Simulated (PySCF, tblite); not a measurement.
# C3H9BFP: geometry, infrared bands and NMR shifts

Wanted: the infrared bands and NMR shifts of C3H9BFP (`C=C(F)C[BH2-][PH3+]`), by calculation.

Computed with tblite 0.8.0 and PySCF 2.14.0, with density-fitted response routines of our own, on a single molecule in the gas phase. Atoms are numbered from 0 throughout.

### 1 The starting structure

15 atoms, charge 0, multiplicity 1; geometry from: force field or distance geometry start.

Bonds of the start (Å): C0–C1 1.34, C1–F2 1.33, C1–C3 1.47, C3–B4 1.55, B4–P5 1.86, C0–H6 1.07, C0–H7 1.09, C3–H8 1.13, C3–H9 1.12, B4–H10 1.19, B4–H11 1.21, P5–H12 1.37, P5–H13 1.41, P5–H14 1.42.

### 2 Relaxing the molecule with GFN2-xTB

What the job is given:

```
{"job": {"kind": "relax", "xc": "GFN2-xTB", "basis": "xTB"}, "charge": 0, "multiplicity": 1}
C      2.458700     0.510600    -0.751500
C      1.204500     0.032900    -0.774700
F      0.497700     0.128800    -1.902300
C      0.582900    -0.607300     0.389400
B     -0.707500     0.007600     0.976800
P     -2.209000     0.090900    -0.113700
H      2.913700     0.986800    -1.598000
H      3.033800     0.432100     0.175400
H      0.366500    -1.673700     0.073800
H      1.360000    -0.744700     1.181500
H     -0.999600    -0.592100     1.966700
H     -0.460200     1.133400     1.336500
H     -2.090200    -0.434300    -1.378000
H     -2.724000     1.408100    -0.116100
H     -3.231700    -0.670900     0.512300
```

Run with:

```console
OMP_NUM_THREADS=1 python probes_run.py task.json out
```

One launch serves the whole session: the jobs run in the order shown.

Output:

```text
step      E/eV     max force
  0    -528.79620    3.260
  1    -529.04591    2.025
  2    -529.14021    0.964
  3    -529.22030    0.638
  4    -529.34980    0.431
  5    -529.36550    0.432
  6    -529.39326    0.366
  7    -529.41282    0.413
  8    -529.43323    0.327
  9    -529.44388    0.231
 10    -529.45059    0.196
 11    -529.45648    0.193
 12    -529.46205    0.215
 13    -529.46603    0.160
 14    -529.46944    0.157
 15    -529.47402    0.200
 16    -529.48106    0.268
 17    -529.49023    0.335
 18    -529.49898    0.302
 19    -529.50459    0.184
 20    -529.50784    0.126
 21    -529.51069    0.130
 22    -529.51345    0.140
 23    -529.51599    0.146
 24    -529.51850    0.159
 25    -529.52095    0.117
 26    -529.52297    0.113
 27    -529.52437    0.077
 28    -529.52539    0.087
 29    -529.52646    0.095
 30    -529.52780    0.095
 31    -529.52906    0.088
 32    -529.52978    0.061
 33    -529.53009    0.040
 34    -529.53033    0.039
 35    -529.53069    0.053
 36    -529.53121    0.075
 37    -529.53179    0.072
 38    -529.53230    0.068
 39    -529.53282    0.074
 40    -529.53364    0.108
 41    -529.53513    0.150
 42    -529.53766    0.216
 43    -529.54130    0.240
 44    -529.54708    0.231
 45    -529.55703    0.253
 46    -529.56943    0.362
 47    -529.58334    0.575
 48    -529.57419    0.570
 49    -529.60628    0.240
 50    -529.61318    0.182
 51    -529.62439    0.269
 52    -529.62959    0.254
 53    -529.63878    0.210
 54    -529.64401    0.193
 55    -529.64624    0.116
 56    -529.64877    0.108
 57    -529.65211    0.189
 58    -529.65535    0.231
 59    -529.65771    0.179
 60    -529.65945    0.100
 61    -529.66115    0.131
 62    -529.66330    0.131
 63    -529.66537    0.122
 64    -529.66675    0.100
 65    -529.66787    0.092
 66    -529.66911    0.104
 67    -529.67044    0.094
 68    -529.67181    0.098
 69    -529.67315    0.093
 70    -529.67455    0.111
 71    -529.67609    0.100
 72    -529.67778    0.117
 73    -529.67964    0.107
 74    -529.68152    0.095
 75    -529.68309    0.100
 76    -529.68412    0.077
 77    -529.68488    0.068
 78    -529.68567    0.067
 79    -529.68669    0.076
 80    -529.68770    0.078
 81    -529.68848    0.086
 82    -529.68925    0.076
 83    -529.69038    0.107
 84    -529.69218    0.145
 85    -529.69473    0.138
 86    -529.69740    0.149
 87    -529.69986    0.096
 88    -529.70172    0.127
 89    -529.70335    0.090
 90    -529.70450    0.073
 91    -529.70538    0.070
 92    -529.70599    0.078
 93    -529.70672    0.055
 94    -529.70714    0.034
 95    -529.70728    0.024
 96    -529.70736    0.025
 97    -529.70741    0.014
 98    -529.70745    0.012
 99    -529.70746    0.012
100    -529.70747    0.006
```

Hardware: 1 thread of Arm Neoverse N1, shared host.

Relaxation path: (not every step is listed)

```tsv
step	energy from step 0 (eV)	largest force (eV/Å)
0	0.0000	3.2597
1	-0.2497	2.0252
2	-0.3440	0.9643
3	-0.4241	0.6381
4	-0.5536	0.4312
5	-0.5693	0.4317
6	-0.5971	0.3657
7	-0.6166	0.4130
8	-0.6370	0.3265
16	-0.6849	0.2682
24	-0.7223	0.1591
32	-0.7336	0.0606
40	-0.7374	0.1078
48	-0.7780	0.5701
56	-0.8526	0.1080
64	-0.8705	0.1004
72	-0.8816	0.1169
80	-0.8915	0.0782
88	-0.9055	0.1273
95	-0.9111	0.0242
96	-0.9112	0.0248
97	-0.9112	0.0145
98	-0.9112	0.0121
99	-0.9113	0.0122
100	-0.9113	0.0061
```

Distances of close pairs at the start and the end, largest changes first:

```tsv
bond	before (Å)	after (Å)	change (Å)
C3–B4	1.545	1.650	+0.104
B4–P5	1.858	1.936	+0.079
C1–F2	1.334	1.388	+0.054
C3–H8	1.133	1.094	-0.039
P5–H13	1.414	1.379	-0.035
P5–H14	1.421	1.388	-0.033
C3–H9	1.118	1.088	-0.030
C0–C1	1.342	1.318	-0.024
```

The end geometry stands in the next job.

### 3 Vibrational analysis with GFN2-xTB

What the job is given:

```
{"job": {"kind": "ir", "xc": "GFN2-xTB", "basis": "xTB"}, "charge": 0, "multiplicity": 1}
C      2.231634     0.702629    -0.840571
C      1.135290     0.002382    -0.626945
F      0.147520     0.029635    -1.602015
C      0.702836    -0.801347     0.530465
B     -0.642900    -0.155478     1.232548
P     -1.942295     0.156880    -0.168719
H      2.372426     1.274097    -1.740534
H      3.017825     0.717295    -0.110603
H      0.478656    -1.812347     0.178449
H      1.522596    -0.871724     1.242415
H     -1.190405    -0.922710     1.964491
H     -0.463093     0.914023     1.729631
H     -2.244371    -0.826254    -1.087350
H     -1.899653     1.235855    -1.026271
H     -3.230481     0.365053     0.303098
```

Output:

```text
mode    cm-1     km/mol
  1      56.6      5.81
  2     127.9     14.92
  3     184.7     21.64
  4     254.7      2.20
  5     302.4      2.94
  6     360.4      2.20
  7     388.2      0.05
  8     436.6     10.74
  9     491.7      3.86
 10     525.7      1.93
 11     576.8      3.72
 12     709.3     11.74
 13     716.3      5.14
 14     794.7     14.27
 15     842.3     47.76
 16     848.4     38.67
 17     862.8     11.80
 18     930.8      7.70
 19     970.6     36.88
 20     994.5    251.82
 21    1067.6     75.66
 22    1105.8     27.22
 23    1118.4     55.84
 24    1136.1     21.36
 25    1191.1     76.26
 26    1201.0     36.73
 27    1224.3     38.62
 28    1379.9      7.60
 29    1468.2      6.07
 30    1734.2    163.59
 31    2344.9    177.14
 32    2397.0    138.14
 33    2412.2     82.88
 34    2427.4    223.51
 35    2437.4    134.12
 36    2949.8     44.89
 37    3027.6     33.37
 38    3127.7      5.21
 39    3170.9     17.58
```

The strongest bands and the atoms that carry them (share of the mass-weighted mode):

```tsv
cm⁻¹	km/mol	atoms
994	251.8	H11 43 %, B4 13 %, C3 10 %
1191	76.3	H11 33 %, H10 31 %, C1 13 %
1734	163.6	C1 56 %, C0 38 %
2345	177.1	H14 95 %
2397	138.1	H12 48 %, H13 48 %
2412	82.9	H12 45 %, H13 45 %
2427	223.5	H10 64 %, H11 20 %
2437	134.1	H11 69 %, H10 25 %
```

### 4 NMR shieldings: PBE0/pcSseg-1

Settings changed since step 3:

```diff
@@ -1,2 +1,2 @@
-{"job": {"kind": "ir", "xc": "GFN2-xTB", "basis": "xTB"}, "charge": 0, "multiplicity": 1}
+{"job": {"kind": "nmr", "xc": "PBE0", "basis": "pcSseg-1"}, "charge": 0, "multiplicity": 1}
 C      2.231634     0.702629    -0.840571
```

With the program's defaults for keys left out, this is: GIAO PBE0/pcSseg-1 NMR shielding, non-relativistic, gas phase.

Output:

```text
coarse grid: 12640 points
cycle   1  E = -585.1639695232  dE =  5.896e-01  |g| = 5.785e-01  |ddm| = 3.315e+00
cycle   2  E = -585.1401841924  dE =  2.379e-02  |g| = 6.920e-01  |ddm| = 1.136e+00
cycle   3  E = -585.2442010316  dE = -1.040e-01  |g| = 7.929e-02  |ddm| = 5.898e-01
cycle   4  E = -585.2454144280  dE = -1.213e-03  |g| = 3.596e-02  |ddm| = 9.827e-02
cycle   5  E = -585.2457331795  dE = -3.188e-04  |g| = 8.650e-03  |ddm| = 3.635e-02
cycle   6  E = -585.2457489128  dE = -1.573e-05  |g| = 3.335e-03  |ddm| = 9.174e-03
cycle   7  E = -585.2457513899  dE = -2.477e-06  |g| = 8.587e-04  |ddm| = 3.056e-03
final grid: 116712 points
cycle   8  E = -585.2875015931  dE = -3.756e-05  |g| = 8.379e-03  |ddm| = 2.602e-02
cycle   9  E = -585.2874912729  dE =  1.032e-05  |g| = 1.143e-02  |ddm| = 1.640e-02
cycle  10  E = -585.2875181624  dE = -2.689e-05  |g| = 1.266e-03  |ddm| = 9.103e-03
cycle  11  E = -585.2875184450  dE = -2.826e-07  |g| = 1.799e-04  |ddm| = 1.046e-03
cycle  12  E = -585.2875184507  dE = -5.629e-09  |g| = 6.354e-05  |ddm| = 2.341e-04
cycle  13  E = -585.2875184516  dE = -9.151e-10  |g| = 1.810e-05  |ddm| = 6.636e-05
converged SCF energy = -585.2875184516

GIAO shielding tensors (ppm)
atom      isotropic    diamagn.    paramagn.     s11        s22        s33       span
  0 C       97.116     256.024    -158.908      3.542    130.349    157.458    153.915
  1 C        0.664     254.429    -253.765   -112.997     52.725     62.263    175.260
  2 F      255.281     480.925    -225.644    172.686    267.564    325.593    152.908
  3 C      162.806     248.141     -85.335    150.686    155.026    182.708     32.021
  4 B      141.078     186.297     -45.219    131.286    137.440    154.510     23.224
  5 P      481.977     966.938    -484.961    448.274    461.185    536.473     88.199
  6 H       27.268      30.310      -3.042     23.980     25.346     32.478      8.498
  7 H       27.376      30.928      -3.551     25.187     25.565     31.377      6.190
  8 H       30.226      30.019       0.207     26.550     28.250     35.878      9.328
  9 H       29.824      30.696      -0.873     25.528     28.330     35.613     10.084
 10 H       30.116      28.991       1.126     26.004     29.496     34.848      8.844
 11 H       30.110      28.566       1.543     26.407     29.379     34.544      8.137
 12 H       28.050      29.996      -1.946     23.607     25.936     34.605     10.998
 13 H       27.931      30.297      -2.366     23.088     26.243     34.462     11.375
 14 H       28.095      28.469      -0.374     23.506     24.394     36.385     12.880
```

Wall time 42 s (1 thread of Arm Neoverse N1, shared host); peak memory 0.72 GiB.

Shifts follow as δ = σ(reference) − σ, with reference shieldings (ppm) from runs at the same level and on the same kind of geometry: ¹H TMS 31.72, ¹³C TMS 186.9, ¹⁹F CFCl3 170.9, ³¹P H3PO4 318.4, ¹¹B BF3·OEt2 100.1. The references are single molecules in the gas phase, so shifts against H2O, NH3, PH3, H3PO4 or CFCl3 are not on the usual liquid scales and can be off by tens of ppm. Atoms listed in one row are averaged.

```tsv
atoms	environment	σ (ppm)	δ (ppm)	δ scaled to CDCl3
C1	fully substituted alkene carbon	0.7	186.3	179.9
C0	terminal =CH2 carbon	97.1	89.8	85.7
C3	allylic sp3 CH2 bonded to B	162.8	24.1	21.6
H6	hydrogen on a terminal =CH2 carbon	27.27	4.45	4.30
H7	hydrogen on a terminal =CH2 carbon	27.38	4.34	4.20
H12, H13, H14	hydrogen on a phosphorus bonded to B	28.03	3.69	–
H8, H9	hydrogen on an allylic sp3 CH2 bonded to B	30.02	1.69	1.70
H10, H11	hydrogen on a boron bonded to C, P	30.11	1.60	–
F2	vinylic fluorine	255.3	-84.3	–
B4	boron bonded to C, P, 2 H	141.1	-41.0	–
P5	phosphorus bonded to B, 3 H	482.0	-163.6	–
```

The scaled column applies a straight-line fit of computed shieldings to shifts measured in CDCl3, and one for carbons that bear F (root-mean-square error 0.16 ppm for H, 1.9 ppm for C).

The run also stored atomic charges by several schemes (e):

```tsv
atoms	Mulliken	IAO	Hirshfeld	ESP fit
C0	-0.20	-0.40	-0.15	-0.73
C1	0.10	0.30	0.09	0.39
F2	-0.34	-0.31	-0.07	-0.21
C3	-0.33	-0.39	-0.15	-0.39
B4	-0.17	-0.45	-0.09	0.23
P5	0.12	0.60	0.29	0.28
```

Mayer bond orders: C0–C1 1.95, C1–F2 0.83, C1–C3 1.05, C3–B4 0.89, B4–P5 0.77.

Orbitals, density, ELF and potential are computed afterwards from the orbital file.

Frontier orbitals at PBE0/pcSseg-1, with the share of their density that lies nearest to each atom:

```tsv
orbital	energy (eV)	lies on
HOMO	-6.95	C0 37 %; C1 23 %; C3 8 %
LUMO	0.51	H12 26 %; C1 15 %; P5 14 %
```

ELF in a plane through or near 7 of the atoms.

Ten even steps from '0' (0.00) to '9' (1.00):
```
0000000000000000000000000000
0000000000000000000000000000
0000000000000000000000000000
0000001110000000464100000000
0000048982000001999400000000
0000299995002201999600000000
0000299996003401999522320000
0000169996312302874479982000
0000036375963003547399996000
0000489926865105822599995000
0001899974455334897689981000
0000799950134760155211210000
0000156300575762187300000000
0000000005997443899930000000
0000000008996115999961000000
0000000005983003999951000000
0000000000220001698610000000
0000000000000000000000000000
0000000000000000000000000000
0000000000000000000000000000
```
The map spans 11.6 Å across and 9.0 Å up, centred on the molecule. Atoms in the plane (x, y in Å): C0 (-2.4, 0.6), B4 (0.9, -1.0), P5 (1.9, 0.6), H6 (-2.8, 1.6), H7 (-3.0, -0.2), H10 (1.6, -1.9), H14 (3.2, 0.6).

On the surface of density 0.002 e/bohr³ the electrostatic potential runs from -1.03 to 1.33 V.

### 5 Outcome

| quantity | value |
| --- | --- |
| strongest single infrared mode (GFN2-xTB) | 994 cm⁻¹, 252 km/mol |
| zero-point energy (GFN2-xTB) | 69.0 kcal/mol |
| ¹³C shifts against TMS (PBE0/pcSseg-1) | 186.3, 89.8, 24.1 ppm |
| ¹H shifts against TMS (PBE0/pcSseg-1, means over atoms taken as alike) | 4.45, 4.34, 3.69, 1.69, 1.60 ppm |
| ¹⁹F shifts against CFCl3 (PBE0/pcSseg-1) | -84.3 ppm |
| ¹¹B shifts against BF3·OEt2 (PBE0/pcSseg-1) | -41.0 ppm |
| ³¹P shifts against H3PO4 (PBE0/pcSseg-1) | -163.6 ppm |
| surface potential, least and greatest | -1.03 V and 1.33 V |

**Reading.** The optimisation took 100 steps and gained 0.911 eV; among the close pairs (by a distance rule), C3–B4 changed most, from 1.545 to 1.650 Å. No mode is imaginary among the 39: a minimum at this level. The strongest single mode, at 994 cm⁻¹, has its largest shares on H11, B4 and C3 (the list is cut at 3 atoms). GFN2-xTB is a fitted tight-binding method: band positions and strengths are rough. Its intensities can rank the bands wrongly. At PBE0/pcSseg-1: Shielding is most anisotropic at C1 (span 175 ppm, paramagnetic term -254 ppm).
